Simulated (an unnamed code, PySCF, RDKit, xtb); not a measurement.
# Which structure has the formula N2Se?

Given the formula N2Se and nothing else, which arrangement of the atoms is the most stable in the gas at 298.15 K, and what are its properties?

Plan: many cheap relaxations first (GFN2-xTB), then density-functional screening, relaxation at PBE0-D3(BJ)/def2-SVP, vibrations and a final energy. The numbers are computed, not measured.

6 further runs of the same task are left out: 6 set aside as unsound or not needed.

### 1 Possible bonding patterns

A program enumerates the bonding patterns with one Lewis structure each (two rings at most, one unusual centre or charged pair), with their diastereomers. O–O, O–halogen and N–halogen bonds and N–N–N chains are not drawn. That gives 3 candidates.

| label | SMILES | spin |
| --- | --- | --- |
| c110 | N#[N+][Se-] | singlet |
| c369 | N#[Se]#N | singlet |
| c689 | N1=N[Se]1 | singlet |

Candidates are built by distance geometry, with a force field where one applies, in up to four conformers (letters a to d). 2 starts with atoms placed at random are added, to find patterns that the rules miss.

### 2 Cheap relaxation of all starts

All 5 starts are relaxed the same way. One of them, c240 (atoms placed at random), in full:

File start.xyz:

```xyz
3
c240
N     -0.142060     0.823270     0.593200
N     -1.012980    -0.773470    -0.476030
Se     0.203260    -0.712830     1.236590
```

Command:

```bash
$ xtb start.xyz --gfn 2 --opt
```

Output, cut to the lines that bear on the results:

```text
* xtb version 6.7.1
[...]
          :  # basis functions                  18          :
[...]
          :  # electrons                        16          :
[...]
          :  Hamiltonian                  GFN2-xTB          :
[...]
          :  net charge                          0          :
          :  unpaired electrons                  0          :
[...]
   *** convergence criteria satisfied after 18 iterations ***
[...]
   *** GEOMETRY OPTIMIZATION CONVERGED AFTER 14 ITERATIONS ***
[...]
   *** convergence criteria satisfied after 3 iterations ***
[...]
         ::                     SUMMARY                     ::
         :::::::::::::::::::::::::::::::::::::::::::::::::::::
         :: total energy              -8.921025977888 Eh    ::
         :: gradient norm              0.000927673672 Eh/a0 ::
         :: HOMO-LUMO gap              1.125673388015 eV    ::
         ::.................................................::
         :: SCC energy                -8.973918966391 Eh    ::
         :: -> isotropic ES            0.000031828382 Eh    ::
         :: -> anisotropic ES          0.001218982073 Eh    ::
         :: -> anisotropic XC          0.015349122758 Eh    ::
         :: -> dispersion             -0.001384393834 Eh    ::
         :: repulsion energy           0.052892988503 Eh    ::
         :: add. restraining           0.000000000000 Eh    ::
         :: total charge              -0.000000000000 e     ::
         :::::::::::::::::::::::::::::::::::::::::::::::::::::
[...]
         8        2.0000           -0.3921991             -10.6723 (HOMO)
         9                         -0.3508313              -9.5466 (LUMO)
[...]
     #   Z          covCN         q      C6AA      α(0)
     1   7          1.867     0.011    21.762     6.915
     2   7          1.877     0.030    21.398     6.857
     3  34          1.783    -0.041   236.988    26.826
[...]
     #   Z sym  total        # sym  WBO       # sym  WBO       # sym  WBO
 ---------------------------------------------------------------------------
     1   7      3.146 --     2      2.208     3      0.938
     2   7      3.163 --     1      2.208     3      0.955
     3  34      1.893 --     2      0.955     1      0.938
 ---------------------------------------------------------------------------
[...]
molecular dipole:
                 x           y           z       tot (Debye)
 q only:       -0.072       0.060      -0.108
   full:        0.017      -0.027       0.026       0.105
molecular quadrupole (traceless):
[...]
          | TOTAL ENERGY               -8.921025977888 Eh   |
          | GRADIENT NORM               0.000927673672 Eh/α |
          | HOMO-LUMO GAP               1.125673388015 eV   |
           -------------------------------------------------
[...]
```

### 3 Distinct minima at GFN2-xTB

5 of the 5 relaxations converged; 2 ended on a minimum already found. 3 distinct structures remain:

| label | start | SMILES after | spin | energy (kcal/mol) |
| --- | --- | --- | --- | --- |
| c110a | drawn | [N][N][Se] ‡ | singlet | 0.0 |
| c809 | random and drawn | N1=N[Se]1 | singlet | 40.0 |
| c369a | drawn | N#[Se]#N | singlet | 109.1 |

‡ marks the bonded skeleton alone, with all bonds drawn single: no Lewis structure was assigned that passes a check against the bond lengths.

### 4 Second filter: single points

A choice of the minima (the low ones first, few conformers of a pattern, up to a cap) and the lowest that fell apart get a single point at r2SCAN-D4/def2-SVP on the tight-binding geometry, and one at HF/STO-3G for comparison. The lowest singlets are also tried as triplets at the same geometry (label ending in t). The first, c110a:

File input.yaml:

```yaml
crystal:
  periodic: [false, false, false]
  atoms:
    - {symbol: "N", position_ang: [0.783738, 1.090598, -0.298596]}
    - {symbol: N, position_ang: [0.506339, 0.020375, -0.070333]}
    - {symbol: Se, position_ang: [0.105170, -1.526776, 0.259595]}
basis:
  gaussian: {orbitals: def2-SVP}
output: {orbitals: {seedname: orbitals}}
scf: {lower_state_search: off}
hamiltonian: {xc: {name: r2SCAN}, dispersion: d4}
```

Command:

```bash
$ dft run input.yaml --threads 1 --pin off --max-ram 2610MiB --events-out events.jsonl --progress --plain --runs-dir runs
```

Output, cut to the lines that bear on the results:

```text
Warning: RAYON_NUM_THREADS=1 ignored (pool sized by the plan → 1); use --threads N
Functional definition: r2SCAN
  name "r2SCAN"
[...]
690 factors; their error is unknown
[...]
mean field -68316.51364747 eV, -2510.5855699485 hartree, gradient 7.8e-6 eV, S^2 0.000000; 0 other end points of the search recorded, 0 dependent functions left out
reference -68316.51365231 eV, -2510.5855701262 hartree; 24, 24 occupied and 36, 36 virtual orbitals, 690 factors
Total energy: -68316.52529937 eV, -2510.5859981479 hartree
Checks for a lower state left out: stability, starts, cluster_reference, orbital_swaps, neighbouring_geometries, increment
```

Run time: 1.1 s. Hardware: 1 thread of Arm Neoverse V2, shared host.

Relative energies in kcal/mol, each column from its lowest structure that stays in one piece:

| label | SMILES | spin | GFN2-xTB | HF/STO-3G | r2SCAN-D4/def2-SVP |
| --- | --- | --- | --- | --- | --- |
| c110a | [N][N][Se] ‡ | singlet | 0.0 | 0.0 | 0.0 |
| c809 | N1=N[Se]1 | singlet | 40.0 | 26.6 | 37.4 |
| c110at | [N][N][Se] ‡ | triplet | – | – | 89.3 |
| c809t | N1=N[Se]1 | triplet | – | – | 94.5 |
| c369a | N#[Se]#N | singlet | 109.1 | 247.2 | 125.9 |
| c369at | N#[Se]#N | triplet | – | – | 180.8 |

‡ marks the bonded skeleton alone, with all bonds drawn single: no Lewis structure was assigned that passes a check against the bond lengths.

### 5 Refinement at PBE0-D3(BJ)/def2-SVP

3 candidates are relaxed at PBE0-D3(BJ)/def2-SVP (chosen among the lowest in one piece, with other spins of them). The first, c110a:

File input.yaml:

```yaml
crystal:
  periodic: [false, false, false]
  atoms:
    - {symbol: N, position_ang: [0.783738, 1.090598, -0.298596]}
    - {symbol: "N", position_ang: [0.506339, 0.020375, -0.070333]}
    - {symbol: Se, position_ang: [0.105170, -1.526776, 0.259595]}
basis:
  gaussian: {orbitals: def2-SVP}
hamiltonian: {xc: pbe0, dispersion: d3bj}
scf: {lower_state_search: off}
relax: {f_tol: 0.003}
```

Command:

```bash
$ dft run input.yaml --threads 1 --pin off --max-ram 2610MiB --events-out events.jsonl --progress --plain --runs-dir runs
```

Output, cut to the lines that bear on the results:

```text
Warning: RAYON_NUM_THREADS=1 ignored (pool sized by the plan → 1); use --threads N
[...]
Functional definition: PBE0
  name "PBE0"
[...]
646 factors; integrals over basis functions are off by at most 3.1e-4 eV
[...]
mean field -68307.03096234 eV, -2510.2370876973 hartree, gradient 4.4e-6 eV, S^2 0.000000; 0 other end points of the search recorded, 0 dependent functions left out
[...]
reference -68307.03097548 eV, -2510.2370881803 hartree; 24, 24 occupied and 36, 36 virtual orbitals, 646 factors
relax step   1: F+E_penalty+E_count = -68307.07662048 eV  Δ(F+E_penalty+E_count) = +0.000e0 eV  max|allowed force component| = 3.976e0 eV/Å  Δτ_max = 0.0000 Å  (14 SCF iters, accepted)
[...]
relax step   5: F+E_penalty+E_count = -68307.28856609 eV  Δ(F+E_penalty+E_count) = -1.995e-3 eV  max|allowed force component| = 1.384e-1 eV/Å  Δτ_max = 0.0053 Å  (23 SCF iters, accepted)
[...]
relax step   6: F+E_penalty+E_count = -68307.28897976 eV  Δ(F+E_penalty+E_count) = -4.137e-4 eV  max|allowed force component| = 2.563e-4 eV/Å  Δτ_max = 0.0038 Å  (24 SCF iters, accepted)
Total energy: -68307.28899308 eV, -2510.2465701521 hartree
Atom 0 at     0.792132     1.122874    -0.305469 Å, force    -0.000080    -0.000256     0.000050 eV/Å
Atom 1 at     0.516217     0.058643    -0.078510 Å, force     0.000033     0.000045    -0.000002 eV/Å
Atom 2 at     0.086898    -1.597319     0.274646 Å, force     0.000046     0.000211    -0.000048 eV/Å
Dipole moment:    -0.015696    -0.060541     0.012911 e Å
Checks for a lower state left out: stability, starts, cluster_reference, orbital_swaps, neighbouring_geometries, increment
```

Run time: 5.4 s. Hardware: 1 thread of Arm Neoverse V2, shared host.

Energy change by step (eV): 0.0000, -0.1585, -0.2100, -0.2052, -0.2119, -0.2124.

After the run. Bond lengths: N1–N2 1.123 Å, N2–Se3 1.747 Å. Angles: N1–N2–Se3 180.0°.

### 6 The relaxed candidates

| label | spin | r2SCAN-D4/def2-SVP (kcal/mol) | PBE0-D3(BJ)/def2-SVP, relaxed (kcal/mol) | time | note |
| --- | --- | --- | --- | --- | --- |
| c110a | singlet | 0.0 | 0.0 | 5.4 s |  |
| c110at | triplet | 89.3 | 11.6 | 3.5 min | fell apart ([N][N].[Se] ‡) |
| c809 | singlet | 37.4 | 35.9 | 5.4 s |  |

‡ marks the bonded skeleton alone, with all bonds drawn single: no Lewis structure was assigned that passes a check against the bond lengths.

c110a: Bond lengths: N1–N2 1.123 Å, N2–Se3 1.747 Å. Angles: N1–N2–Se3 180.0°.

c110at: Bond lengths: N1–N2 1.098 Å.

c809: Bond lengths: N1–N2 1.147 Å, N1–Se3 2.096 Å. Angles: N2–N1–Se3 74.1°.

### 7 Are they minima? Harmonic frequencies

The lowest few in one piece go on as finalists (c110at drops out). Harmonic vibrations at PBE0-D3(BJ)/def2-SVP test each finalist and give the zero-point energy and the thermal terms. The first, c110a:

File input.yaml:

```yaml
crystal:
  periodic: [false, false, false]
  atoms:
    - {symbol: "N", position_ang: [0.000000, 0.000000, -1.330659]}
    - {symbol: "N", position_ang: [0.000000, 0.000000, -0.208061]}
    - {symbol: Se, position_ang: [0.000000, 0.000000, 1.538720]}
basis:
  gaussian:
    orbitals: def2-SVP
hamiltonian:
  xc: {name: PBE0}
  dispersion: d3bj
scf:
  lower_state_search: "off"
phonons: {}
```

Command:

```bash
$ dft run input.yaml --threads 1 --pin off --max-ram 2610MiB --events-out events.jsonl --progress --plain --runs-dir runs
```

Output, cut to the lines that bear on the results:

```text
Warning: RAYON_NUM_THREADS=1 ignored (pool sized by the plan → 1); use --threads N
[... 2 set-up lines as earlier in the session ...]
[...]
644 factors; integrals over basis functions are off by at most 4.6e-4 eV
[...]
mean field -68307.24373146 eV, -2510.2449068183 hartree, gradient 5.8e-6 eV, S^2 0.000000; 0 other end points of the search recorded, 0 dependent functions left out
[...]
reference -68307.24374477 eV, -2510.2449073076 hartree; 24, 24 occupied and 36, 36 virtual orbitals, 644 factors
[...]
644 factors; integrals over basis functions are off by at most 4.6e-4 eV
mean field -68307.24372373 eV, -2510.2449065342 hartree, gradient 2.5e-6 eV, S^2 0.000000; 0 other end points of the search recorded, 0 dependent functions left out
[...]
reference -68307.24373704 eV, -2510.2449070236 hartree; 24, 24 occupied and 36, 36 virtual orbitals, 644 factors
[...]
644 factors; integrals over basis functions are off by at most 4.6e-4 eV
[...]
reference -68307.24367664 eV, -2510.2449048039 hartree; 24, 24 occupied and 36, 36 virtual orbitals, 644 factors
[...]
644 factors; integrals over basis functions are off by at most 4.6e-4 eV
mean field -68307.24364204 eV, -2510.2449035324 hartree, gradient 8.1e-7 eV, S^2 0.000000; 0 other end points of the search recorded, 0 dependent functions left out
[...]
reference -68307.24365536 eV, -2510.2449040216 hartree; 24, 24 occupied and 36, 36 virtual orbitals, 644 factors
Total energy: -68307.28898838 eV, -2510.2465699794 hartree
Atom 0 at     0.000000     0.000000    -1.330659 Å, force    -0.000000    -0.000000     0.000265 eV/Å
Atom 1 at     0.000000     0.000000    -0.208061 Å, force     0.000000     0.000000    -0.000063 eV/Å
Atom 2 at     0.000000     0.000000     1.538720 Å, force    -0.000000    -0.000000    -0.000202 eV/Å
Dipole moment:     0.000000     0.000000     0.063861 e Å
Vibrations: 425.67 425.67 573.33 2277.28 cm⁻¹, zero-point energy 0.229492 eV
Checks for a lower state left out: stability, starts, cluster_reference, orbital_swaps, neighbouring_geometries, increment
```

It took 15 s on 1 thread of Arm Neoverse V2, shared host.

### 8 Zero-point energy and free-energy terms

At 298.15 K and 1 atm, ideal gas, rigid rotor and harmonic oscillator:

| label | SMILES | spin | point group | lowest mode (cm⁻¹) | zero-point (kcal/mol) | G − E (kcal/mol) |
| --- | --- | --- | --- | --- | --- | --- |
| c110a | [N][N][Se] ‡ | singlet | C∞v | 426 | 5.3 | -9.6 |
| c809 | N1=N[Se]1 | singlet | C2v | 317 | 4.0 | -12.2 |

‡ marks the bonded skeleton alone, with all bonds drawn single: no Lewis structure was assigned that passes a check against the bond lengths.

### 9 Last filter: a higher level

Each finalist gets a single point at CCSD(T)/def2-TZVPP.

c110a, CCSD(T)/def2-TZVPP:

File input.yaml:

```yaml
crystal:
  periodic: [false, false, false]
  atoms:
    - symbol: "N"
      position_ang: [0.000000, 0.000000, -1.330659]
    - symbol: "N"
      position_ang: [0.000000, 0.000000, -0.208061]
    - symbol: Se
      position_ang: [0.000000, 0.000000, 1.538720]
basis:
  gaussian:
    orbitals: def2-TZVPP
correlation:
  method: ccsd_t
  frozen_orbitals: {Se: 9, "N": 1}
```

Command:

```bash
$ dft run input.yaml --threads 1 --pin off --max-ram 2610MiB --events-out events.jsonl --progress --plain --runs-dir runs
```

Output, cut to the lines that bear on the results:

```text
Warning: RAYON_NUM_THREADS=1 ignored (pool sized by the plan → 1); use --threads N
Functional definition: HF
  name "HF"
[...]
727 factors; integrals over basis functions are off by at most 1.1e-3 eV
[...]
mean field -68266.66487138 eV, -2508.7536612156 hartree, gradient 7.2e-6 eV, S^2 0.000000; 0 other end points of the search recorded, 0 dependent functions left out; unrestricted orbitals would lower it
11 core orbitals not correlated: weight in the atoms' cores, before any rotation towards them, 1.000 or more for the frozen orbitals, at most 0.000 for the correlated occupied ones
reference -68266.66487138 eV, -2508.7536612156 hartree; 13, 13 occupied and 86, 86 virtual orbitals, 727 factors
second order -17.91507588 eV of doubles, -0.00000000 eV of singles
cycle   1  -16.86217368 eV  change     1.1e0 eV  update   1.4e-1
[...]
cycle  11  -17.68191071 eV  change    1.1e-5 eV  update   4.3e-6
perturbative correction -0.95149858 eV, -0.0349669279 hartree
Total energy: -68285.29828067 eV, -2509.4384263769 hartree
```

Wall time 6.9 s (1 thread of Arm Neoverse V2, shared host).

### 10 c809 at CCSD(T)/def2-TZVPP

File input.yaml:

```yaml
crystal:
  periodic: [false, false, false]
  atoms:
    - symbol: "N"
      position_ang: [-0.282378, 0.078713, -0.393324]
    - symbol: N
      position_ang: [0.710613, -0.435235, -0.647197]
    - symbol: Se
      position_ang: [0.977865, 0.426952, 1.244790]
basis:
  gaussian:
    orbitals: def2-TZVPP
correlation:
  method: ccsd_t
  frozen_orbitals: {Se: 9, "N": 1}
total_charge: 0
```

Command:

```bash
$ dft run input.yaml --threads 1 --pin off --max-ram 2610MiB --events-out events.jsonl --progress --plain --runs-dir runs
```

Output, cut to the lines that bear on the results:

```text
Warning: RAYON_NUM_THREADS=1 ignored (pool sized by the plan → 1); use --threads N
[... 2 set-up lines as earlier in the session ...]
[...]
725 factors; integrals over basis functions are off by at most 9.0e-4 eV
[...]
mean field -68265.52544141 eV, -2508.7117879367 hartree, gradient 3.5e-6 eV, S^2 0.000000; 0 other end points of the search recorded, 0 dependent functions left out; unrestricted orbitals would lower it
11 core orbitals not correlated: weight in the atoms' cores, before any rotation towards them, 1.000 or more for the frozen orbitals, at most 0.000 for the correlated occupied ones
reference -68265.52544141 eV, -2508.7117879367 hartree; 13, 13 occupied and 86, 86 virtual orbitals, 725 factors
second order -17.60060806 eV of doubles, -0.00000000 eV of singles
cycle   1  -16.80976010 eV  change    7.9e-1 eV  update   1.2e-1
[...]
cycle  12  -17.57798901 eV  change   -1.2e-6 eV  update   3.8e-6
perturbative correction -0.92517351 eV, -0.0339994994 hartree
Total energy: -68284.02860393 eV, -2509.3917666175 hartree
```

Run time: 6.9 s. Hardware: 1 thread of Arm Neoverse V2, shared host.

For c110a, c809 the log finds that unrestricted Hartree-Fock orbitals lie lower, a sign to watch the closed-shell reference there.

### 11 The ranking

Energies in kcal/mol from c110a; G adds the thermal terms to the CCSD(T)/def2-TZVPP energy. The columns left of the relaxed level are at the tight-binding geometries.

| label | SMILES | spin | GFN2-xTB | HF/STO-3G | r2SCAN-D4/def2-SVP | PBE0-D3(BJ)/def2-SVP | HF/def2-TZVPP | MP2/def2-TZVPP | CCSD(T)/def2-TZVPP | G | share at equilibrium | T1 |
| --- | --- | --- | --- | --- | --- | --- | --- | --- | --- | --- | --- | --- |
| c110a | [N][N][Se] ‡ | singlet | 0.0 | 0.0 | 0.0 | 0.0 | 0.0 | 0.0 | 0.0 | 0.0 | 100.0 % | 0.018 |
| c809 | N1=N[Se]1 | singlet | 40.0 | 26.6 | 37.4 | 35.9 | 26.3 | 33.5 | 29.3 | 26.8 | < 0.1 % | 0.016 |

‡ marks the bonded skeleton alone, with all bonds drawn single: no Lewis structure was assigned that passes a check against the bond lengths.

Lowest found: c110a, `[N][N][Se]` ‡, a singlet of point group C∞v. Bond lengths: N1–N2 1.123 Å, N2–Se3 1.747 Å. Angles: N1–N2–Se3 180.0°.

```xyz
3

N     0.0000    0.0000   -1.3307
N     0.0000    0.0000   -0.2081
Se    0.0000    0.0000    1.5387
```

‡ marks the bonded skeleton alone, with all bonds drawn single: no Lewis structure was assigned that passes a check against the bond lengths.

### 12 Density, orbitals and dipole (PBE0/def2-TZVPD)

File input.yaml:

```yaml
crystal:
  periodic: [false, false, false]
  atoms:
    - {symbol: N, position_ang: [0.000000, 0.000000, -1.330659]}
    - {symbol: "N", position_ang: [0.000000, 0.000000, -0.208061]}
    - {symbol: Se, position_ang: [0.000000, 0.000000, 1.538720]}
basis:
  gaussian:
    orbitals: def2-TZVPD
hamiltonian:
  xc: pbe0
output:
  forces: true
  orbitals: {seedname: orbitals}
```

Command:

```bash
$ dft run input.yaml --threads 1 --pin off --max-ram 2610MiB --events-out events.jsonl --progress --plain --runs-dir runs
```

Output, cut to the lines that bear on the results:

```text
Warning: RAYON_NUM_THREADS=1 ignored (pool sized by the plan → 1); use --threads N
[... 2 set-up lines as earlier in the session ...]
[...]
811 factors; their error is unknown
[...]
mean field -68318.79708894 eV, -2510.6694848746 hartree, gradient 4.2e-5 eV, S^2 0.000000; 0 other end points of the search recorded, 0 dependent functions left out
[...]
reference -68318.79711954 eV, -2510.6694859991 hartree; 24, 24 occupied and 107, 107 virtual orbitals, 811 factors
Total energy: -68318.79711954 eV, -2510.6694859991 hartree
Atom 0 at     0.000000     0.000000    -1.330659 Å, force     0.000000    -0.000000     1.134844 eV/Å
Atom 1 at     0.000000     0.000000    -0.208061 Å, force    -0.000000     0.000000    -1.098654 eV/Å
Atom 2 at     0.000000     0.000000     1.538720 Å, force     0.000000    -0.000000    -0.036190 eV/Å
Dipole moment:    -0.000000    -0.000000     0.044444 e Å
```

Wall time 3 s (1 thread of Arm Neoverse V2, shared host).

[end of part 1 of 2]
